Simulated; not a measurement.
# CuTe (zincblende): the equilibrium volume

At what volume is CuTe (zincblende) free of pressure? The cell was built by placing the elements on the sites of a structure type; the runs don't test whether it is the stable form.

Program: an electronic-structure code. Level of theory: DFT PBE, scalar-relativistic, plane waves, PAW. These are calculated values, not measurements.

3 further runs of the same task are left out: 2 that didn't finish, 1 set aside as unsound or not needed. Runs told in other sessions of the task aren't counted.

**1. The starting structure**

The structure is cubic, space group F-43m (No. 216). The conventional cell has a = 6.295 Å, b = 6.295 Å, c = 6.295 Å, α = 90.00°, β = 90.00°, γ = 90.00°. Around Cu (site symmetry -43m) lie 4 Te at 2.73 Å. Te (site symmetry -43m) has 4 Cu at 2.73 Å in its first shell of neighbours.

Coordinates:

```xyz
2
Lattice="0.0000 3.1477 3.1477 3.1477 0.0000 3.1477 3.1477 3.1477 0.0000" Properties=species:S:1:pos:R:3 pbc="T T T"
Cu    0.0000    0.0000    0.0000
Te    1.5739    1.5739    1.5739
```

The moments start at Cu 1.00 μB.

**2. The first run**

Input file input.yaml:

```yaml
crystal:
  lattice:
    - [0.0, 3.1477136676, 3.1477136676]
    - [3.1477136676, 0.0, 3.1477136676]
    - [3.1477136676, 3.1477136676, 0.0]
  atoms:
    - { symbol: Cu, position: [0.0, 0.0, 0.0], spin: 1.0 }
    - { symbol: Te, position: [0.25, 0.25, 0.25] }
basis:
  ecutwfc: 420
  ecutrho_ratio: 4
kpoints:
  mp_grid: { grid: [10, 10, 10] }
hamiltonian:
  xc: pbe
scf:
  occupations: { method: gaussian, width: 0.05 }
output:
  forces: true
  stress: true
  eigenvalues: true
  populations: true
magnetization:
  spin_polarized: true
```

Command:

```
$ dft run input.yaml --threads 2 --pin off --max-ram 2662MiB --backend cpu --events-out ev --progress --plain --runs-dir out
```

Standard output, shortened:

```text
Warning: RAYON_NUM_THREADS=2 ignored (pool sized by the plan → 2); use --threads N
[...]
Pseudopotentials: kind: paw
Pseudopotential: Cu, paw, valence charge 19, recommended cutoff 420 eV (normal), Cu.paw
Pseudopotential: Te, paw, valence charge 16, recommended cutoff 420 eV (normal), Te.paw
Functional definition: PBE
[...]
Crystal: 2 atoms, lattice volume = 62.376 Å³
Basis set: ecut = 420 eV, 1243 PW (Γ), exchange–correlation on 60×60×60 points (8 copies of the dense FFT grid, shifted against one another)
Bands: 22, of which v1, the nominal top of the filled ones, is band 18 counted from 1 (17 counted from 0)
Symmetry: 24 space group operations
Space group: F-43m (ITA 216), of the structure as read, at distance tolerance 4.0e-5 Å
Magnetic group: BNS 216.74 (UNI 1576), of the structure as read, at distance tolerance 4.0e-5 Å
k-points: 47 of 1000 (time reversal used)
[...]
Starting moments: Σ|m| = 1 μB on 1 of 2 sites
[...]
SCF iter   1: F=—  HF=-13605.803952 eV  |F-HF|=—  |Δ(HF+E_count)|=         —  Δρ=8.49e-2 (↑8.49e-2 ↓5.22e-2)  dr2=9.33e0  dr2_m=1.64e-1  M=0.797 μB ∫|m|=0.801 μB  β_m=0.30  ethr=3.10e-3  ⟨swp⟩=5.6  Hψ=9529  notcnv=0
[...]
spin-set hold released at iteration 6 (site moments contracting): the magnetisation degrees of freedom join the quasi-Newton model from the next iteration; the mixer history was flushed
[...]
SCF iter  15: F=-13604.893679 eV  HF=-13604.893679 eV  |F-HF|=4.15e-10  |Δ(HF+E_count)|=  3.17e-10  Δρ=4.86e-7 (↑4.86e-7 ↓4.26e-7)  dr2=3.93e-10  dr2_m=5.76e-12  M=0.000 μB ∫|m|=0.000 μB  ethr=6.61e-12  ⟨swp⟩=3.1  Hψ=5020  notcnv=0
[...]
WARN: the starting moments were not kept: the SCF closed with an absolute magnetisation of 3.5e-6 μB, where they sum to 1 μB in size (1 site). That is at most 0.1 of that sum. Measured as dr2_m measures the in/out step, that magnetisation stands 1.3e-12 eV from none, at or under the [...]
SCF converged after 15 iterations
Magnetization: 0.0000 μB (17.5000 up, 17.5000 down)
Absolute magnetization: 0.0000 μB (∫|ρ↑−ρ↓|, with the PAW one-centre terms)
Spin contamination: 0.0000 ħ² per cell (⟨S²⟩ above its minimum at these occupations)
Per-site moments (μB) at R_I (Å): [(2.1460659039032245e-7, 1.1244749999921984), (1.4960819419194504e-6, 1.1244749999921984)]
Free energy (F): -13604.893679 eV
[...]
E sigma→0 (E₀):  -13604.892694 eV
Entropy (-TS):   -0.001970 eV (-0.985 meV/atom)
Fermi energy:    5.963231 eV
[...]
--- Forces (eV/Å), atoms counted from 1 ---
  atom   1  Cu     0.00000000    -0.00000000     0.00000000
  atom   2  Te    -0.00000000     0.00000000    -0.00000000
[...]
--- Stress (GPa, compression-positive) ---
       -6.789781       0.000000      -0.000000
        0.000000      -6.789781      -0.000000
        0.000000      -0.000000      -6.789781
  P = ⅓ Tr σ = -6.7898 GPa (-67.898 kbar)
--- Band table (eV; the first three rows and the last of 94) ---
  k-point 0 ↑: bands = ["-105.8337", "-63.2168", "-63.2168", "-63.2168", "-30.2875", "-30.2875", "-30.2875", "-30.2826", "-30.2826", "-4.9852", "3.3094", "3.3094", "3.3094", "4.0607", "4.0607", "6.9253", "6.9253", "6.9253", "8.0779", "11.5140", "11.5140", "11.5140"]
[...]
--- Löwdin populations: 2 sites ---
  site symbol       q [e]    m [muB]
     0     Cu     18.4692    -0.0000
     1     Te     16.3786     0.0000
  spilling = 0.004349 (of n_electrons = 35.000000)
```

Wall time 11 s (2 threads of Arm Neoverse V2, shared host); peak memory 0.43 GiB.

In short: volume 31.188 Å³/atom, pressure -6.79 GPa, metallic, no moment left.

**3. Stepping to 29.776 Å³/atom**

Input file input.yaml:

```yaml
crystal:
  lattice:
    - [0.0, 3.0994845088, 3.0994845088]
    - [3.0994845088, 0.0, 3.0994845088]
    - [3.0994845088, 3.0994845088, 0.0]
  atoms:
    - { symbol: Cu, position: [0.0, 0.0, 0.0], spin: 0.05 }
    - { symbol: Te, position: [0.25, 0.25, 0.25] }
basis:
  ecutwfc: 420
  ecutrho_ratio: 4
kpoints:
  mp_grid: { grid: [10, 10, 10] }
hamiltonian:
  xc: pbe
scf:
  occupations: { method: gaussian, width: 0.05 }
output:
  forces: true
  stress: true
  eigenvalues: true
  populations: true
magnetization:
  spin_polarized: true
```

Command:

```
$ dft run input.yaml --threads 2 --pin off --max-ram 2662MiB --backend cpu --events-out ev --progress --plain --runs-dir out
```

Standard output, shortened:

```text
Warning: RAYON_NUM_THREADS=2 ignored (pool sized by the plan → 2); use --threads N
[...]
[... 4 set-up lines as earlier in the session ...]
[...]
Crystal: 2 atoms, lattice volume = 59.552 Å³
Basis set: ecut = 420 eV, 1211 PW (Γ), exchange–correlation on 60×60×60 points (8 copies of the dense FFT grid, shifted against one another)
Bands: 22, of which v1, the nominal top of the filled ones, is band 18 counted from 1 (17 counted from 0)
[... 1 set-up line as earlier in the session ...]
Space group: F-43m (ITA 216), of the structure as read, at distance tolerance 3.9e-5 Å
Magnetic group: BNS 216.74 (UNI 1576), of the structure as read, at distance tolerance 3.9e-5 Å
k-points: 47 of 1000 (time reversal used)
[...]
Starting moments: Σ|m| = 0.05 μB on 1 of 2 sites
[...]
WARN: the starting moments were not kept: the SCF closed with an absolute magnetisation of 8.3e-6 μB, where they sum to 0.05 μB in size (1 site). That is at most 0.1 of that sum. Measured as dr2_m measures the in/out step, that magnetisation stands 1.2e-11 eV from none, at or under the [...]
SCF converged after 14 iterations
Magnetization: 0.0000 μB (17.5000 up, 17.5000 down)
Absolute magnetization: 0.0000 μB (∫|ρ↑−ρ↓|, with the PAW one-centre terms)
Spin contamination: 0.0000 ħ² per cell (⟨S²⟩ above its minimum at these occupations)
Per-site moments (μB) at R_I (Å): [(5.315658929572898e-7, 1.1072458333435673), (3.022582634434789e-6, 1.1072458333435673)]
Free energy (F): -13605.005318 eV
[...]
E sigma→0 (E₀):  -13605.004450 eV
Entropy (-TS):   -0.001736 eV (-0.868 meV/atom)
Fermi energy:    6.530999 eV
[...]
--- Forces (eV/Å), atoms counted from 1 ---
  atom   1  Cu     0.00000000    -0.00000000    -0.00000000
  atom   2  Te    -0.00000000     0.00000000     0.00000000
[...]
--- Stress (GPa, compression-positive) ---
       -5.822730      -0.000000      -0.000000
       -0.000000      -5.822730      -0.000000
       -0.000000      -0.000000      -5.822730
  P = ⅓ Tr σ = -5.8227 GPa (-58.227 kbar)
--- Band table (eV; the first three rows and the last of 94) ---
[... band rows left out ...]
[...]
--- Löwdin populations: 2 sites ---
  site symbol       q [e]    m [muB]
     0     Cu     18.4652    -0.0000
     1     Te     16.3753     0.0000
  spilling = 0.004558 (of n_electrons = 35.000000)
```

It took 7.8 s on 2 threads of Arm Neoverse V2, shared host; peak memory 0.43 GiB.

This gives: volume 29.776 Å³/atom, pressure -5.82 GPa, a metal on this mesh, no moment left.

**4. Next volume: 26.799 Å³/atom**

input.yaml, as its differences from that of step 3:

```diff
@@ -2,5 +2,5 @@
   lattice:
-    - [0.0, 3.0994845088, 3.0994845088]
-    - [3.0994845088, 0.0, 3.0994845088]
-    - [3.0994845088, 3.0994845088, 0.0]
+    - [0.0, 2.992519391, 2.992519391]
+    - [2.992519391, 0.0, 2.992519391]
+    - [2.992519391, 2.992519391, 0.0]
   atoms:
```

Command:

```
$ dft run input.yaml --threads 2 --pin off --max-ram 2662MiB --backend cpu --events-out ev --progress --plain --runs-dir out
```

Standard output, shortened:

```text
Warning: RAYON_NUM_THREADS=2 ignored (pool sized by the plan → 2); use --threads N
[...]
[... 4 set-up lines as earlier in the session ...]
[...]
Crystal: 2 atoms, lattice volume = 53.597 Å³
Basis set: ecut = 420 eV, 1067 PW (Γ), exchange–correlation on 60×60×60 points (8 copies of the dense FFT grid, shifted against one another)
Bands: 22, of which v1, the nominal top of the filled ones, is band 18 counted from 1 (17 counted from 0)
[... 1 set-up line as earlier in the session ...]
Space group: F-43m (ITA 216), of the structure as read, at distance tolerance 3.8e-5 Å
Magnetic group: BNS 216.74 (UNI 1576), of the structure as read, at distance tolerance 3.8e-5 Å
k-points: 47 of 1000 (time reversal used)
[...]
Starting moments: Σ|m| = 0.05 μB on 1 of 2 sites
[...]
WARN: the starting moments were not kept: the SCF closed with an absolute magnetisation of 2.6e-6 μB, where they sum to 0.05 μB in size (1 site). That is at most 0.1 of that sum. Measured as dr2_m measures the in/out step, that magnetisation stands 1.2e-12 eV from none, at or under the [...]
SCF converged after 14 iterations
Magnetization: 0.0000 μB (17.5000 up, 17.5000 down)
Absolute magnetization: 0.0000 μB (∫|ρ↑−ρ↓|, with the PAW one-centre terms)
Spin contamination: 0.0000 ħ² per cell (⟨S²⟩ above its minimum at these occupations)
Per-site moments (μB) at R_I (Å): [(2.451951467778501e-8, 1.0690340982434594), (6.98693295973098e-7, 1.0690340982434594)]
Free energy (F): -13605.163443 eV
[...]
E sigma→0 (E₀):  -13605.162776 eV
Entropy (-TS):   -0.001334 eV (-0.667 meV/atom)
Fermi energy:    7.926775 eV
[...]
--- Forces (eV/Å), atoms counted from 1 ---
  atom   1  Cu     0.00000000    -0.00000000    -0.00000000
  atom   2  Te    -0.00000000     0.00000000     0.00000000
[...]
--- Stress (GPa, compression-positive) ---
       -2.268342      -0.000000      -0.000000
        0.000000      -2.268342      -0.000000
        0.000000      -0.000000      -2.268342
  P = ⅓ Tr σ = -2.2683 GPa (-22.683 kbar)
--- Band table (eV; the first three rows and the last of 94) ---
[... band rows left out ...]
[...]
--- Löwdin populations: 2 sites ---
  site symbol       q [e]    m [muB]
     0     Cu     18.4577    -0.0000
     1     Te     16.3651     0.0000
  spilling = 0.005062 (of n_electrons = 35.000000)
```

It took 7.3 s on 2 threads of Arm Neoverse V2, shared host; peak memory 0.42 GiB.

This gives: volume 26.799 Å³/atom, pressure -2.27 GPa, no gap, no moment left.

**5. Stepping to 25.543 Å³/atom**

input.yaml, as its differences from that of step 4:

```diff
@@ -2,5 +2,5 @@
   lattice:
-    - [0.0, 2.992519391, 2.992519391]
-    - [2.992519391, 0.0, 2.992519391]
-    - [2.992519391, 2.992519391, 0.0]
+    - [0.0, 2.9450456233, 2.9450456233]
+    - [2.9450456233, 0.0, 2.9450456233]
+    - [2.9450456233, 2.9450456233, 0.0]
   atoms:
```

Command:

```
$ dft run input.yaml --threads 2 --pin off --max-ram 2662MiB --backend cpu --events-out ev --progress --plain --runs-dir out
```

Standard output, shortened:

```text
Warning: RAYON_NUM_THREADS=2 ignored (pool sized by the plan → 2); use --threads N
[...]
[... 4 set-up lines as earlier in the session ...]
[...]
Crystal: 2 atoms, lattice volume = 51.086 Å³
Basis set: ecut = 420 eV, 965 PW (Γ), exchange–correlation on 60×60×60 points (8 copies of the dense FFT grid, shifted against one another)
Bands: 22, of which v1, the nominal top of the filled ones, is band 18 counted from 1 (17 counted from 0)
[... 1 set-up line as earlier in the session ...]
Space group: F-43m (ITA 216), of the structure as read, at distance tolerance 3.7e-5 Å
Magnetic group: BNS 216.74 (UNI 1576), of the structure as read, at distance tolerance 3.7e-5 Å
k-points: 47 of 1000 (time reversal used)
[...]
Starting moments: Σ|m| = 0.05 μB on 1 of 2 sites
[...]
WARN: the starting moments were not kept: the SCF closed with an absolute magnetisation of 7.9e-6 μB, where they sum to 0.05 μB in size (1 site). That is at most 0.1 of that sum. Measured as dr2_m measures the in/out step, that magnetisation stands 1.3e-11 eV from none, at or under the [...]
SCF converged after 13 iterations
Magnetization: 0.0000 μB (17.5000 up, 17.5000 down)
Absolute magnetization: 0.0000 μB (∫|ρ↑−ρ↓|, with the PAW one-centre terms)
Spin contamination: 0.0000 ħ² per cell (⟨S²⟩ above its minimum at these occupations)
Per-site moments (μB) at R_I (Å): [(3.2882213996161637e-7, 1.0520747840963152), (1.9172789928315685e-6, 1.0520747840963152)]
Free energy (F): -13605.180926 eV
[...]
E sigma→0 (E₀):  -13605.180311 eV
Entropy (-TS):   -0.001232 eV (-0.616 meV/atom)
Fermi energy:    8.613383 eV
[...]
--- Forces (eV/Å), atoms counted from 1 ---
  atom   1  Cu     0.00000000    -0.00000000    -0.00000000
  atom   2  Te    -0.00000000     0.00000000     0.00000000
[...]
--- Stress (GPa, compression-positive) ---
        0.155052       0.000000       0.000000
       -0.000000       0.155052      -0.000000
       -0.000000      -0.000000       0.155052
  P = ⅓ Tr σ = 0.1551 GPa (1.551 kbar)
--- Band table (eV; the first three rows and the last of 94) ---
[... band rows left out ...]
[...]
--- Löwdin populations: 2 sites ---
  site symbol       q [e]    m [muB]
     0     Cu     18.4550    -0.0000
     1     Te     16.3594     0.0000
  spilling = 0.005303 (of n_electrons = 35.000000)
```

It took 6.8 s on 2 threads of Arm Neoverse V2, shared host; peak memory 0.41 GiB.

Result: volume 25.543 Å³/atom, pressure 0.16 GPa, a metal on this mesh, no moment left.

**6. Next volume: 25.614 Å³/atom**

input.yaml, as its differences from that of step 5:

```diff
@@ -2,5 +2,5 @@
   lattice:
-    - [0.0, 2.9450456233, 2.9450456233]
-    - [2.9450456233, 0.0, 2.9450456233]
-    - [2.9450456233, 2.9450456233, 0.0]
+    - [0.0, 2.9477740129, 2.9477740129]
+    - [2.9477740129, 0.0, 2.9477740129]
+    - [2.9477740129, 2.9477740129, 0.0]
   atoms:
```

Command:

```
$ dft run input.yaml --threads 2 --pin off --max-ram 2662MiB --backend cpu --events-out ev --progress --plain --runs-dir out
```

Standard output, shortened:

```text
Warning: RAYON_NUM_THREADS=2 ignored (pool sized by the plan → 2); use --threads N
[...]
[... 4 set-up lines as earlier in the session ...]
[...]
Crystal: 2 atoms, lattice volume = 51.229 Å³
Basis set: ecut = 420 eV, 965 PW (Γ), exchange–correlation on 60×60×60 points (8 copies of the dense FFT grid, shifted against one another)
Bands: 22, of which v1, the nominal top of the filled ones, is band 18 counted from 1 (17 counted from 0)
[... 2 set-up lines as earlier in the session ...]
Magnetic group: BNS 216.74 (UNI 1576), of the structure as read, at distance tolerance 3.7e-5 Å
k-points: 47 of 1000 (time reversal used)
[...]
Starting moments: Σ|m| = 0.05 μB on 1 of 2 sites
[...]
WARN: the starting moments were not kept: the SCF closed with an absolute magnetisation of 8.0e-6 μB, where they sum to 0.05 μB in size (1 site). That is at most 0.1 of that sum. Measured as dr2_m measures the in/out step, that magnetisation stands 1.3e-11 eV from none, at or under the [...]
SCF converged after 13 iterations
Magnetization: 0.0000 μB (17.5000 up, 17.5000 down)
Absolute magnetization: 0.0000 μB (∫|ρ↑−ρ↓|, with the PAW one-centre terms)
Spin contamination: 0.0000 ħ² per cell (⟨S²⟩ above its minimum at these occupations)
Per-site moments (μB) at R_I (Å): [(3.216463870528949e-7, 1.0530494616621364), (1.9422931224016303e-6, 1.0530494616621364)]
Free energy (F): -13605.180991 eV
[...]
E sigma→0 (E₀):  -13605.180373 eV
Entropy (-TS):   -0.001236 eV (-0.618 meV/atom)
Fermi energy:    8.572718 eV
[...]
--- Forces (eV/Å), atoms counted from 1 ---
  atom   1  Cu     0.00000000    -0.00000000     0.00000000
  atom   2  Te    -0.00000000     0.00000000    -0.00000000
[...]
--- Stress (GPa, compression-positive) ---
       -0.001632       0.000000      -0.000000
        0.000000      -0.001632      -0.000000
        0.000000      -0.000000      -0.001632
  P = ⅓ Tr σ = -0.0016 GPa (-0.016 kbar)
--- Band table (eV; the first three rows and the last of 94) ---
[... band rows left out ...]
[...]
--- Löwdin populations: 2 sites ---
  site symbol       q [e]    m [muB]
     0     Cu     18.4552    -0.0000
     1     Te     16.3597     0.0000
  spilling = 0.005288 (of n_electrons = 35.000000)
```

It took 6.7 s on 2 threads of Arm Neoverse V2, shared host; peak memory 0.41 GiB.

This gives: volume 25.614 Å³/atom, pressure 0.00 GPa, a metal on this mesh, no moment left.

**7. The volume search in one table**

```
step  level      mesh  relaxed  volume (Å³/atom)  pressure (GPa)
   2    PBE  10×10×10  nothing            31.188           -6.79
   3    PBE  10×10×10  nothing            29.776           -5.82
   4    PBE  10×10×10  nothing            26.799           -2.27
   5    PBE  10×10×10  nothing            25.543            0.16
   6    PBE  10×10×10  nothing            25.614            0.00
```

The cell before and after:

| cell as typed | before | after | change |
| --- | --- | --- | --- |
| a (Å) | 4.452 | 4.169 | -6.4 % |
| b (Å) | 4.452 | 4.169 | -6.4 % |
| c (Å) | 4.452 | 4.169 | -6.4 % |
| volume (Å³/atom) | 31.188 | 25.614 | -17.9 % |
| shortest distance (Å) | 2.726 | 2.553 | -6.4 % |
| space group | F-43m | F-43m | same |

**8. Results**

| quantity | value |
| --- | --- |
| volume | 25.614 Å³/atom |
| pressure | 0.00 GPa |
| conventional cell | a = 5.896 Å, b = 5.896 Å, c = 5.896 Å, α = 90.00°, β = 90.00°, γ = 90.00° |
| gap on the mesh | none (metal) |

What this shows: From the first run shown, the volume went from 31.19 to 25.61 Å³/atom (-17.9 %) in 5 runs, where the pressure is zero within 0.01 GPa. A run loses the moments it was seeded with; other starts can end magnetic. Spin–orbit coupling is left out, though the cell holds Te; it can open a gap where p bands cross.
